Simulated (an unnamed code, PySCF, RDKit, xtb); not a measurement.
**Solving GaSnSiH2F, step by step**

Task: start from the formula GaSnSiH2F, draw up candidate structures, narrow them down in stages, and characterise the one that lies lowest at 298.15 K.

Plan: many cheap relaxations first (GFN2-xTB), then density-functional screening, relaxation at B3LYP-D3(BJ)/def2-SVP, vibrations and a final energy. The numbers are computed, not measured.

8 further runs of the same task are left out: 2 for a known fault of the program, 6 set aside as unsound or not needed.

### Step 1. Possible bonding patterns

A program enumerates the bonding patterns with one Lewis structure each (two rings at most, one unusual centre or charged pair), with their diastereomers. O–O, O–halogen and N–halogen bonds and N–N–N chains are not drawn. That gives 55 candidates.

c019 [F][Sn](=[Si])[GaH2] (triplet); c029 [F][Ga+][Sn-]=[SiH2]; c046 [F][Ga+][SiH-]#[SnH]; c060 [F][Sn@@H]1[SiH-][Ga+]1; c071 F/[SiH]=[SnH]\[Ga] (triplet); c080 F[Si]#[Sn][GaH2]; c105 [F][Sn](=[SiH2])[Ga] (triplet); c123 [F][GaH][Si]#[SnH]; c126 [F][Sn@@H]1[Si][GaH]1 (triplet); c129 [F][Ga@@H-]1[SiH]=[Sn+]1; c175 F[Si]([Ga])=[SnH2]; c176 [F][Sn](=[SiH2])[Ga]; c180 [F][Sn@@H]1[Si][GaH]1; c218 F/[SiH]=[SnH]/[Ga]; c223 [F][Ga+][SnH-]#[SiH]; c248 [F][Sn]1=[SiH][GaH]1; c251 F/[SiH]=[SnH]/[Ga] (triplet); c252 [F][Ga]1[SiH2][Sn]1 (triplet); c259 F[Si]#[SnH-][GaH+]; c304 F[Si@@H]1[GaH][Sn]1 (triplet); c336 [F][GaH][SnH]=[Si]; c396 F[Si@@H]1[Ga+][SnH-]1; c422 F[Si]1=[Sn+][GaH2-]1; c429 [F]/[SnH]=[SiH]/[Ga]; c439 [F][Sn](=[Si])[GaH2]; c459 [F][Ga]1[SiH2][Sn]1; c466 [F]/[SnH]=[SiH]/[Ga] (triplet); c467 [F]/[SnH]=[Si-]\[GaH+]; c523 [F][Sn-]1[SiH2][Ga+]1; c530 [F][GaH][SiH]=[Sn]; c545 F[Si]([GaH2])=[Sn] (triplet); c549 F/[SiH]=[SnH]\[Ga]; c555 F[Si]([Ga])=[SnH2] (triplet); c596 [F][Ga]1[SiH]=[SnH]1; c614 [F][GaH][SiH]=[Sn] (triplet); c644 F[Si]1=[SnH][GaH]1; c646 F[Si-]([GaH+])#[SnH]; c661 [F][GaH][Sn]#[SiH]; c665 [F]/[SnH]=[SiH]\[Ga]; c669 F[Si-]1[Ga+][SnH2]1; and 15 more.

Candidates are built by distance geometry, with a force field where one applies, in up to four conformers (letters a to d). 15 starts with atoms placed at random are added, to find patterns that the rules miss.

### Step 2. First filter: tight binding

All 89 starts are relaxed the same way. One of them, c744a (enumerated, embedded by distance geometry), in full:

File start.xyz:

```xyz
6
c744a
F     -4.259247     1.798038     1.974548
Ga    -3.088244    -2.175672    -1.538453
Si    -3.116441     0.247186    -1.537588
Sn    -3.554329     1.480808     0.227782
H     -2.909365     0.894947    -2.797711
H     -3.232993    -3.338620    -0.546731
```

On the command line:

```console
xtb start.xyz --gfn 2 --opt
```

The program printed (excerpt; [...] marks lines left out):

```text
* xtb version 6.7.1
[...]
          :  # basis functions                  36          :
[...]
          :  # electrons                        20          :
[...]
          :  Hamiltonian                  GFN2-xTB          :
[...]
          :  net charge                          0          :
          :  unpaired electrons                  0          :
[...]
   *** convergence criteria satisfied after 20 iterations ***
[...]
   *** GEOMETRY OPTIMIZATION CONVERGED AFTER 98 ITERATIONS ***
[...]
   *** convergence criteria satisfied after 3 iterations ***
[...]
         ::                     SUMMARY                     ::
         :::::::::::::::::::::::::::::::::::::::::::::::::::::
         :: total energy             -10.851861265088 Eh    ::
         :: gradient norm              0.000230721884 Eh/a0 ::
         :: HOMO-LUMO gap              1.682988878053 eV    ::
         ::.................................................::
         :: SCC energy               -10.876501809488 Eh    ::
         :: -> isotropic ES            0.045048259542 Eh    ::
         :: -> anisotropic ES         -0.008107413699 Eh    ::
         :: -> anisotropic XC         -0.011780041646 Eh    ::
         :: -> dispersion             -0.004986109128 Eh    ::
         :: repulsion energy           0.024640544400 Eh    ::
         :: add. restraining           0.000000000000 Eh    ::
         :: total charge              -0.000000000000 e     ::
         :::::::::::::::::::::::::::::::::::::::::::::::::::::
[...]
        10        2.0000           -0.3402828              -9.2596 (HOMO)
        11                         -0.2784341              -7.5766 (LUMO)
[...]
     #   Z          covCN         q      C6AA      α(0)
     1   9 F        0.692    -0.367    13.122     4.277
     2  31 Ga       2.889     0.074   216.868    33.025
     3  14 Si       2.283     0.418   181.335    29.019
     4  50 Sn       1.881    -0.038   478.127    46.959
     5   1 H        0.915     0.017     2.781     2.608
     6   1 H        0.879    -0.105     5.774     3.762
[...]
     #   Z sym  total        # sym  WBO       # sym  WBO       # sym  WBO
 ---------------------------------------------------------------------------
     1   9 F    1.128 --     2 Ga   1.077
     2  31 Ga   2.956 --     1 F    1.077     4 Sn   0.790     6 H    0.737
                             3 Si   0.341
     3  14 Si   2.983 --     4 Sn   1.698     5 H    0.875     2 Ga   0.341
     4  50 Sn   2.788 --     3 Si   1.698     2 Ga   0.790     6 H    0.153
                             5 H    0.112
     5   1 H    1.000 --     3 Si   0.875     4 Sn   0.112
     6   1 H    0.989 --     2 Ga   0.737     4 Sn   0.153
 ---------------------------------------------------------------------------
[...]
molecular dipole:
                 x           y           z       tot (Debye)
 q only:       -0.914       2.193      -0.418
   full:       -1.348       1.459      -0.141       5.061
molecular quadrupole (traceless):
[...]
          | TOTAL ENERGY              -10.851861265088 Eh   |
          | GRADIENT NORM               0.000230721884 Eh/α |
          | HOMO-LUMO GAP               1.682988878053 eV   |
           -------------------------------------------------
[...]
```

### Step 3. Distinct minima at GFN2-xTB

89 of the 89 relaxations converged; 26 ended on a minimum already found. 63 distinct structures remain, the lowest 22 here:

```csv
label,start,SMILES after,spin,energy (kcal/mol),note
c396a,drawn and random,[F][Ga][SiH][SnH] ‡,singlet,0.0,bonds changed
c029a,drawn and random,[F][Ga][Sn][SiH2] ‡,singlet,0.1,
c060a,drawn,[F][Ga].[SiH][SnH] ‡,singlet,0.7,loosely bound
c986,random,[F][Ga].[SiH][SnH] ‡,singlet,0.7,loosely bound
c459a,drawn,[F][Ga][Sn][SiH2] ‡,singlet,0.8,bonds changed
c669a,drawn,[F][Ga].[SiH][SnH] ‡,singlet,1.0,loosely bound
c735,random,[F][Ga][SiH][SnH] ‡,singlet,1.1,
c175a,drawn,[F][Ga].[SiH][SnH] ‡,singlet,1.1,loosely bound
c449,random,[F][Ga].[SiH][SnH] ‡,singlet,1.7,fell apart
c646a,drawn,[F][Ga][SiH][SnH] ‡,singlet,2.2,bonds changed
c871a,drawn,[F][Ga].[SiH][SnH] ‡,singlet,2.4,loosely bound
c223a,drawn,[F][Ga].[SiH][SnH] ‡,singlet,3.2,loosely bound
c218a,drawn and random,[F][Ga].[SiH][SnH] ‡,singlet,3.8,fell apart
c549a,drawn,[F][Ga].[SiH][SnH] ‡,singlet,4.2,loosely bound
c424,random and drawn,[F][Ga][SiH][SnH] ‡,singlet,4.9,
c315,random,[F][Ga][SnH][SiH] ‡,singlet,5.6,
c523a,drawn,[F][Ga].[SiH2][Sn] ‡,singlet,5.7,fell apart
c706a,drawn,[F][Ga][SiH][SnH] ‡,singlet,6.1,bonds changed
c176a,drawn,[F][Ga].[SiH2][Sn] ‡,singlet,7.1,loosely bound
c439a,drawn,[F][GaH][Sn]#[SiH],singlet,14.1,bonds changed
c527,random,[F][GaH][Sn]#[SiH],singlet,14.3,
c123a,drawn and random,[F][GaH]1[Si][SnH]1 ‡,singlet,14.6,bonds changed
```

‡ marks the bonded skeleton alone, with all bonds drawn single: no Lewis structure was assigned that passes a check against the bond lengths.

GFN2-xTB has no spin polarisation, so it can't rank spin states and is rough for open shells.

### Step 4. Second filter: single points

A choice of the minima (the low ones first, few conformers of a pattern, up to a cap) and the lowest that fell apart get a single point at r2SCAN-D4/def2-SVP on the tight-binding geometry, and one at HF/STO-3G for comparison. The lowest singlets are also tried as triplets at the same geometry (label ending in t). Within 40 kcal/mol but not screened, among others: c669a, c735, c175a, c646a, c871a, c223a, c549a, c424, c105a, c126b and 15 more. The first, c396a:

File input.yaml:

```yaml
crystal:
  periodic: [false, false, false]
  atoms:
    - {symbol: F, position_ang: [-4.096883, 0.619433, 0.491735]}
    - {symbol: Ga, position_ang: [-5.158745, 1.396745, -0.868045]}
    - {symbol: Si, position_ang: [-3.130435, -0.220008, -2.003429]}
    - {symbol: Sn, position_ang: [-2.079720, -1.357729, 0.117300]}
    - {symbol: H, position_ang: [-2.297832, 1.087443, -1.967790]}
    - {symbol: H, position_ang: [-3.310816, -2.724679, -0.081804]}
basis:
  gaussian: {orbitals: def2-SVP}
hamiltonian: {xc: r2scan, dispersion: d4}
scf: {lower_state_search: "off"}
output: {orbitals: {seedname: orbitals}}
```

On the command line:

```console
dft run input.yaml --threads 1 --pin off --max-ram 2610MiB --events-out events.jsonl --progress --plain --runs-dir runs
```

The program printed (excerpt; [...] marks lines left out):

```text
Warning: RAYON_NUM_THREADS=1 ignored (pool sized by the plan → 1); use --threads N
Functional definition: r2SCAN
  name "r2SCAN"
[...]
1106 factors; their error is unknown
[...]
mean field -68824.23359134 eV, -2529.2439337408 hartree, gradient 2.5e-6 eV, S^2 0.000000; 0 other end points of the search recorded, 0 dependent functions left out
reference -68824.23360291 eV, -2529.2439341659 hartree; 39, 39 occupied and 61, 61 virtual orbitals, 1106 factors
Total energy: -68824.28175897 eV, -2529.2457038685 hartree
Checks for a lower state left out: stability, starts, cluster_reference, orbital_swaps, neighbouring_geometries, increment
```

Wall time 1.8 s (1 thread of Intel Xeon 6975P-C (Granite Rapids), shared host).

Relative energies in kcal/mol, each column from its lowest structure that stays in one piece:

```csv
label,SMILES,spin,GFN2-xTB,HF/STO-3G,r2SCAN-D4/def2-SVP
c459a,[F][Ga][Sn][SiH2] ‡,singlet,0.8,75.5,0.0
c029a,[F][Ga][Sn][SiH2] ‡,singlet,0.1,76.4,0.7
c996a,[F]1[SiH][Sn][GaH]1 ‡,singlet,17.3,71.9,3.9
c176a,[F][Ga].[SiH2][Sn] ‡,singlet,7.1,110.3,8.9
c527,[F][GaH][Sn]#[SiH],singlet,14.3,91.5,17.4
c439a,[F][GaH][Sn]#[SiH],singlet,14.1,92.8,17.6
c105b,[F][Ga].[SiH2][Sn],triplet,17.4,0.0,20.4
c252a,[F][Ga].[SiH2][Sn],triplet,17.4,1.1,20.5
c459at,[F][Ga][Sn][SiH2] ‡,triplet,–,–,29.1
c315,[F][Ga][SnH][SiH] ‡,singlet,5.6,104.4,31.9
c060a,[F][Ga].[SiH][SnH] ‡,singlet,0.7,121.2,33.1
c996at,[F]1[SiH][Sn][GaH]1 ‡,triplet,–,–,33.5
c706a,[F][Ga][SiH][SnH] ‡,singlet,6.1,118.1,33.9
c986,[F][Ga].[SiH][SnH] ‡,singlet,0.7,123.4,35.1
c123a,[F][GaH]1[Si][SnH]1 ‡,singlet,14.6,87.5,35.3
c975a,[F][GaH]1[Si][SnH]1 ‡,singlet,18.0,86.5,36.3
c396a,[F][Ga][SiH][SnH] ‡,singlet,0.0,127.4,37.0
c449,[F][Ga].[SiH][SnH] ‡,singlet,1.7,147.4,40.0
c259a,[F][Si][SnH2].[Ga] ‡,singlet,17.9,172.0,41.1
```

‡ marks the bonded skeleton alone, with all bonds drawn single: no Lewis structure was assigned that passes a check against the bond lengths.

Measured from c459a, GFN2-xTB misplaces c396a by 38 kcal/mol against r2SCAN-D4/def2-SVP, so minima dropped on its energies alone could hide the lowest isomer.

### Step 5. A second chance for lost patterns

Some ordinary bonding patterns rearranged or fell apart under GFN2-xTB. Their starts are relaxed at r2SCAN-D4/def2-SVP instead (label ending in r). The first, c248ar:

File input.yaml:

```yaml
crystal:
  periodic: [false, false, false]
  atoms:
    - {symbol: F, position_ang: [-3.231677, -0.675576, 2.627952]}
    - {symbol: Ga, position_ang: [0.416472, -0.348303, 0.285094]}
    - {symbol: Si, position_ang: [0.236442, 1.347789, 1.602831]}
    - {symbol: Sn, position_ang: [-1.618724, 0.058394, 2.007024]}
    - {symbol: H, position_ang: [0.864016, 2.686902, 1.703813]}
    - {symbol: H, position_ang: [0.778921, -1.217352, -0.950693]}
basis:
  gaussian:
    orbitals: def2-SVP
hamiltonian:
  xc: r2scan
  dispersion: d4
scf:
  lower_state_search: "off"
relax:
  f_tol: 0.01
output: {orbitals: {seedname: orbitals}}
```

On the command line:

```console
dft run input.yaml --threads 1 --pin off --max-ram 2610MiB --events-out events.jsonl --progress --plain --runs-dir runs
```

The program printed (excerpt; [...] marks lines left out):

```text
Warning: RAYON_NUM_THREADS=1 ignored (pool sized by the plan → 1); use --threads N
[...]
[... 2 set-up lines as earlier in the session ...]
[...]
1106 factors; their error is unknown
[...]
mean field -68823.93567725 eV, -2529.2329855997 hartree, gradient 3.4e-6 eV, S^2 0.000000; 0 other end points of the search recorded, 0 dependent functions left out
[...]
reference -68823.93568899 eV, -2529.2329860314 hartree; 39, 39 occupied and 61, 61 virtual orbitals, 1106 factors
relax step   1: F+E_penalty+E_count = -68823.97468985 eV  Δ(F+E_penalty+E_count) = +0.000e0 eV  max|allowed force component| = 3.254e0 eV/Å  Δτ_max = 0.0000 Å  (18 SCF iters, accepted)
[...]
relax step   3: F+E_penalty+E_count = -68824.90423919 eV  Δ(F+E_penalty+E_count) = -1.562e-1 eV  max|allowed force component| = 5.037e-1 eV/Å  Δτ_max = 0.1672 Å  (27 SCF iters, accepted)
[...]
relax step  10: F+E_penalty+E_count = -68825.03948990 eV  Δ(F+E_penalty+E_count) = -9.915e-6 eV  max|allowed force component| = 5.467e-3 eV/Å  Δτ_max = 0.0018 Å  (15 SCF iters, accepted)
Total energy: -68825.03950134 eV, -2529.2735503869 hartree
Atom 0 at    -3.208486    -0.276344     2.982624 Å, force    -0.001677     0.000344     0.000306 eV/Å
Atom 1 at     0.520184    -0.222917     0.107466 Å, force     0.002241     0.000636    -0.001552 eV/Å
Atom 2 at    -0.019438     1.406274     1.647018 Å, force    -0.005467    -0.005220     0.003004 eV/Å
Atom 3 at    -1.715908    -0.407421     1.715721 Å, force     0.005083     0.004445     0.000261 eV/Å
Atom 4 at     0.880777     2.608349     1.788848 Å, force     0.000258     0.000636    -0.001253 eV/Å
Atom 5 at     0.988322    -1.256085    -0.965657 Å, force    -0.000438    -0.000842    -0.000768 eV/Å
Dipole moment:     0.506190    -0.077615    -0.449098 e Å
Checks for a lower state left out: stability, starts, cluster_reference, orbital_swaps, neighbouring_geometries, increment
```

It took 24 s on 1 thread of Intel Xeon 6975P-C (Granite Rapids), shared host.

Energies at r2SCAN-D4/def2-SVP after that relaxation, from the lowest structure of the screen (which was not relaxed at this level):

| label | SMILES | spin | energy (kcal/mol) |
| --- | --- | --- | --- |
| c248ar | [F][Sn]1=[SiH][GaH]1 | singlet | 19.5 |
| c596ar | [F][Ga]1[SiH][SnH]1 ‡ | singlet | 12.8 |
| c644ar | F[Si]1=[SnH][GaH]1 | singlet | 8.2 |
| c839ar | [GaH2][Si]1[F][Sn]1 ‡ | singlet | 16.2 |

‡ marks the bonded skeleton alone, with all bonds drawn single: no Lewis structure was assigned that passes a check against the bond lengths.

### Step 6. Relaxing the best candidates

6 candidates are relaxed at B3LYP-D3(BJ)/def2-SVP (chosen among the lowest in one piece). The first, c459a:

File input.yaml:

```yaml
basis:
  gaussian:
    orbitals: def2-SVP
crystal:
  periodic: [false, false, false]
  atoms:
    - {symbol: F, position_ang: [-5.255427, 1.384435, 1.216830]}
    - {symbol: Ga, position_ang: [-3.928286, 0.199077, 1.243090]}
    - {symbol: Si, position_ang: [-2.764883, -0.619400, -1.779109]}
    - {symbol: Sn, position_ang: [-2.539183, -1.800277, 0.334861]}
    - {symbol: H, position_ang: [-3.362212, 0.672520, -2.149239]}
    - {symbol: H, position_ang: [-2.258642, -1.069172, -3.083637]}
total_charge: 0
relax:
  f_tol: 0.003
hamiltonian:
  xc: {name: B3LYP}
  dispersion: d3bj
scf:
  lower_state_search: off
```

On the command line:

```console
dft run input.yaml --threads 1 --pin off --max-ram 2610MiB --events-out events.jsonl --progress --plain --runs-dir runs
```

The program printed (excerpt; [...] marks lines left out):

```text
Warning: RAYON_NUM_THREADS=1 ignored (pool sized by the plan → 1); use --threads N
[...]
Functional definition: B3LYP
  name "B3LYP"
[...]
1128 factors; integrals over basis functions are off by at most 3.7e-4 eV
[...]
mean field -68829.59984914 eV, -2529.4411400776 hartree, gradient 7.5e-6 eV, S^2 0.000000; 0 other end points of the search recorded, 0 dependent functions left out
[...]
reference -68829.60008847 eV, -2529.4411488727 hartree; 39, 39 occupied and 61, 61 virtual orbitals, 1128 factors
relax step   1: F+E_penalty+E_count = -68829.97330169 eV  Δ(F+E_penalty+E_count) = +0.000e0 eV  max|allowed force component| = 1.028e0 eV/Å  Δτ_max = 0.0000 Å  (16 SCF iters, accepted)
[...]
relax step   3: F+E_penalty+E_count = -68830.19873778 eV  Δ(F+E_penalty+E_count) = -2.686e-2 eV  max|allowed force component| = 4.324e-1 eV/Å  Δτ_max = 0.0692 Å  (21 SCF iters, accepted)
[...]
relax step   9: F+E_penalty+E_count = -68830.22520287 eV  Δ(F+E_penalty+E_count) = -2.409e-5 eV  max|allowed force component| = 1.193e-3 eV/Å  Δτ_max = 0.0055 Å  (16 SCF iters, accepted)
Total energy: -68830.22544328 eV, -2529.4641302379 hartree
Atom 0 at    -5.055424     1.510117     1.124247 Å, force     0.000336     0.000332    -0.000363 eV/Å
Atom 1 at    -4.018631     0.096261     0.950592 Å, force    -0.000758     0.000671     0.000739 eV/Å
Atom 2 at    -2.813602    -0.579490    -1.700730 Å, force    -0.000580    -0.001193     0.000774 eV/Å
Atom 3 at    -2.443411    -1.936918     0.378168 Å, force     0.000838    -0.000830    -0.000643 eV/Å
Atom 4 at    -3.603099     0.666118    -1.977497 Å, force    -0.000787     0.000776    -0.000216 eV/Å
Atom 5 at    -2.174466    -0.988905    -2.991985 Å, force     0.000952     0.000243    -0.000292 eV/Å
Dipole moment:     0.185587    -0.311354     0.115897 e Å
Checks for a lower state left out: stability, starts, cluster_reference, orbital_swaps, neighbouring_geometries, increment
```

Wall time 26 s (1 thread of Intel Xeon 6975P-C (Granite Rapids), shared host).

Energy change by step (eV): 0.0000, -0.1986, -0.2254, -0.2349, -0.2379, -0.2475, -0.2514, -0.2519, -0.2519.

After the run. Bond lengths: F1–Ga2 1.762 Å, Ga2–Sn4 2.635 Å, Si3–Sn4 2.510 Å, Si3–H5 1.500 Å, Si3–H6 1.498 Å. Angles: F1–Ga2–Sn4 172.9°, Ga2–Sn4–Si3 71.0°, Sn4–Si3–H5 132.8°, Sn4–Si3–H6 120.2°, H5–Si3–H6 107.0°.

### Step 7. Ranking at B3LYP-D3(BJ)/def2-SVP

| label | spin | r2SCAN-D4/def2-SVP (kcal/mol) | B3LYP-D3(BJ)/def2-SVP, relaxed (kcal/mol) | time | note |
| --- | --- | --- | --- | --- | --- |
| c176a | singlet | 8.9 | 0.0 | 40 s | rearranged to [SiH2][Sn][F][Ga] ‡ |
| c459a | singlet | 0.0 | 3.9 | 26 s |  |
| c029a | singlet | 0.7 | 3.9 | 31 s | same minimum as c459a |
| c996a | singlet | 3.9 | 7.1 | 56 s | rearranged to [F][SiH][Sn][GaH] ‡ |
| c596ar | singlet | 12.8 | 22.6 | 1.7 min | rearranged to [F][Ga][SiH][SnH] ‡ |
| c644ar | singlet | 8.2 | 25.2 | 23 s |  |

‡ marks the bonded skeleton alone, with all bonds drawn single: no Lewis structure was assigned that passes a check against the bond lengths.

c176a: Bond lengths: F1–Ga2 1.988 Å, F1–Sn4 2.226 Å, Si3–Sn4 2.510 Å, Si3–H5 1.505 Å, Si3–H6 1.496 Å. Angles: Ga2–F1–Sn4 106.8°, F1–Sn4–Si3 82.6°, Sn4–Si3–H5 122.9°, Sn4–Si3–H6 128.1°, H5–Si3–H6 108.8°.

c459a: Bond lengths: F1–Ga2 1.762 Å, Ga2–Sn4 2.635 Å, Si3–Sn4 2.510 Å, Si3–H5 1.500 Å, Si3–H6 1.498 Å. Angles: F1–Ga2–Sn4 172.9°, Ga2–Sn4–Si3 71.0°, Sn4–Si3–H5 132.8°, Sn4–Si3–H6 120.2°, H5–Si3–H6 107.0°.

c029a: Bond lengths: F1–Ga2 1.762 Å, Ga2–Sn4 2.635 Å, Si3–Sn4 2.510 Å, Si3–H5 1.501 Å, Si3–H6 1.498 Å. Angles: F1–Ga2–Sn4 172.9°, Ga2–Sn4–Si3 71.0°, Sn4–Si3–H5 132.8°, Sn4–Si3–H6 120.2°, H5–Si3–H6 107.0°.

c996a: Bond lengths: F1–Si3 1.676 Å, Ga2–Sn4 2.608 Å, Si3–Sn4 2.502 Å, Si3–H5 1.502 Å, Ga2–H6 1.594 Å. Angles: F1–Si3–Sn4 123.4°, Ga2–Sn4–Si3 69.4°, F1–Si3–H5 102.5°, Sn4–Si3–H5 134.1°, Sn4–Ga2–H6 177.1°.

### Step 8. Are they minima? Harmonic frequencies

The lowest few in one piece go on as finalists (c596ar, c644ar drop out). Harmonic vibrations at B3LYP-D3(BJ)/def2-SVP test each finalist and give the zero-point energy and the thermal terms. The first, c176a:

File input.yaml:

```yaml
crystal:
  periodic: [false, false, false]
  atoms:
    - {symbol: F, position_ang: [-4.660859, -0.611304, 0.915491]}
    - {symbol: Ga, position_ang: [-3.733157, 1.146347, 0.953027]}
    - {symbol: Si, position_ang: [-2.886939, -0.294844, -1.648020]}
    - {symbol: Sn, position_ang: [-3.215985, -2.084910, 0.080035]}
    - {symbol: H, position_ang: [-3.905436, 0.780055, -1.914741]}
    - {symbol: H, position_ang: [-1.773591, -0.160441, -2.638828]}
basis:
  gaussian:
    orbitals: def2-SVP
hamiltonian:
  xc: {name: B3LYP}
  dispersion: d3bj
scf:
  lower_state_search: "off"
phonons: {}
```

On the command line:

```console
dft run input.yaml --threads 1 --pin off --max-ram 2610MiB --events-out events.jsonl --progress --plain --runs-dir runs
```

The program printed (excerpt; [...] marks lines left out):

```text
Warning: RAYON_NUM_THREADS=1 ignored (pool sized by the plan → 1); use --threads N
[... 2 set-up lines as earlier in the session ...]
[...]
1131 factors; integrals over basis functions are off by at most 2.9e-4 eV
[...]
mean field -68829.96655183 eV, -2529.4546161526 hartree, gradient 4.6e-6 eV, S^2 0.000000; 0 other end points of the search recorded, 0 dependent functions left out
[...]
reference -68829.96679133 eV, -2529.4546249541 hartree; 39, 39 occupied and 61, 61 virtual orbitals, 1131 factors
[...]
1131 factors; integrals over basis functions are off by at most 2.9e-4 eV
mean field -68829.96658331 eV, -2529.4546173096 hartree, gradient 2.1e-6 eV, S^2 0.000000; 0 other end points of the search recorded, 0 dependent functions left out
[...]
reference -68829.96682280 eV, -2529.4546261108 hartree; 39, 39 occupied and 61, 61 virtual orbitals, 1131 factors
[...]
reference -68829.96677658 eV, -2529.4546244121 hartree; 39, 39 occupied and 61, 61 virtual orbitals, 1131 factors
Total energy: -68830.39482568 eV, -2529.4703549266 hartree
Atom 0 at    -4.660859    -0.611304     0.915491 Å, force    -0.000172     0.000010     0.000338 eV/Å
Atom 1 at    -3.733157     1.146347     0.953027 Å, force    -0.000062    -0.000114    -0.000154 eV/Å
Atom 2 at    -2.886939    -0.294844    -1.648020 Å, force    -0.000049    -0.000269     0.000231 eV/Å
Atom 3 at    -3.215985    -2.084910     0.080035 Å, force     0.000013     0.000164    -0.000126 eV/Å
Atom 4 at    -3.905436     0.780055    -1.914741 Å, force     0.000141     0.000068    -0.000000 eV/Å
Atom 5 at    -1.773591    -0.160441    -2.638828 Å, force     0.000130     0.000141    -0.000289 eV/Å
Dipole moment:     0.096091     0.056345     0.191118 e Å
Vibrations: 70.21 98.96 127.83 292.91 302.40 335.72 345.52 366.59 401.14 912.44 2132.98 2190.64 cm⁻¹, zero-point energy 0.469736 eV
Checks for a lower state left out: stability, starts, cluster_reference, orbital_swaps, neighbouring_geometries, increment
```

It took 89 s on 1 thread of Intel Xeon 6975P-C (Granite Rapids), shared host.

[end of part 1 of 2]
